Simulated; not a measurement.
# CH3BO2: vertical energies of changing the electron count from a Python script

What does it cost to change the electron count of CH3BO2? Aim: vertical energies of changing the electron count, for CH3BO2, run from a script.

Program: an electronic-structure code through its Python package. Level of theory: r2SCAN0/def2-SVPD. These are calculated values, not measurements.

### Step 1. Starting point

Bond lengths: B1–O2 1.463 Å, O2–C3 1.347 Å, B1–O4 1.499 Å, C3–O4 1.342 Å, B1–H5 1.245 Å, C3–H6 1.111 Å, C3–H7 1.162 Å. Angles: B1–O2–C3 86.3°, O2–B1–O4 88.3°, O2–B1–H5 126.7°, O4–B1–H5 127.2°, O2–C3–O4 100.3°, O2–C3–H6 112.5°, O2–C3–H7 112.8°, O4–C3–H6 112.2°, O4–C3–H7 109.0°, H6–C3–H7 109.7°, B1–O4–C3 85.1°.

The script reads ch3bo2.xyz:

```xyz
7

B    -0.97490    0.21230   -0.60350
O    -0.62780    0.09480    0.81260
C     0.58250   -0.32010    0.39290
O     0.39860   -0.28810   -0.93560
H    -1.58430    1.15420   -1.14430
H     0.83240   -1.33870    0.75810
H     1.43480    0.41760    0.67410
```

### Step 2. The script

The input, ip_ch3bo2.py:

```python
"""Removing and adding an electron on CH3BO2 at fixed geometry."""

import dft as az

BASIS = "def2-SVPD"
FUNCTIONAL = "r2scan0"


def total_energy(molecule, charge=0, unpaired=0):
    calc = (
        molecule.calculation()
        .basis(gaussian=BASIS)
        .functional(FUNCTIONAL)
    )
    if charge:
        calc = calc.charge(charge)
    if unpaired:
        calc = calc.spin("collinear", total=unpaired)
    return calc.run(threads=1, backend="cpu").report["free_energy_ev"]


def main() -> None:
    mol = az.Crystal.molecule_from_extxyz("ch3bo2.xyz")

    # delta-SCF style differences, no relaxation
    parent = total_energy(mol, 0, 0)
    cation = total_energy(mol, 1, 1)
    print(f"E(N)   = {parent:.5f} eV")
    print(f"E(N-1) = {cation:.5f} eV  (1 unpaired)")
    print(f"vertical ionisation energy {cation - parent:.3f} eV")
    anion = total_energy(mol, -1, 1)
    print(f"E(N+1) = {anion:.5f} eV  (1 unpaired)")
    print(f"vertical electron affinity {parent - anion:.3f} eV" + ("" if anion < parent else " (unbound in this basis)"))
    print(f"fundamental gap IP - EA = {cation + anion - 2 * parent:.3f} eV")


if __name__ == "__main__":
    main()
```

### Step 3. The run

Launch:

```bash
$ python ip_ch3bo2.py
```

The program printed:

```text
E(N)   = -5848.27688 eV
E(N-1) = -5837.06068 eV  (1 unpaired)
vertical ionisation energy 11.216 eV
E(N+1) = -5847.91267 eV  (1 unpaired)
vertical electron affinity -0.364 eV (unbound in this basis)
fundamental gap IP - EA = 11.580 eV
```

It took 24 s on 1 thread of Intel Xeon Platinum 8488C (Sapphire Rapids), shared host; peak memory 0.4 GiB.

Lines on the test bed's own set-up are left out of the output.

### Step 4. The engine's runs

From the records of these 3 runs:

```
run             system  unpaired or total moment  energy (eV)  <S²>  SCF cycles  CPU time (s)
  1             CH3BO2                   not set   -5848.2769  0.00          17           2.5
  2  CH3BO2, charge +1                         1   -5837.0607  0.76          46            15
  3  CH3BO2, charge -1                         1   -5847.9127  0.75          23           6.1
```

Totals carry meaning only in balanced differences at one level of theory.

### Step 5. What came out

| quantity | value |
| --- | --- |
| vertical ionisation energy | 11.216 eV |
| vertical electron affinity | -0.364 eV |
| runs compared | 3 |

In words: The ionisation energy is a difference of two total energies at the neutral geometry. The added electron isn't bound in this basis, so the negative affinity reflects the basis as much as the molecule. At this unrelaxed geometry removing an electron costs 11.22 eV and an added one is unbound in this basis (by 0.36 eV). The geometry is a force-field or estimated start, not a minimum of this method, and the basis set is short of its limit. All parts are taken at fixed geometry, without zero-point energy. At an unrelaxed start these energies can be a whole eV from those at the minimum, and a small affinity can change sign. A negative electron affinity means that the anion is unbound here; its size hangs on the basis and tends to about zero as the basis grows, and so does its part in any gap built on it.
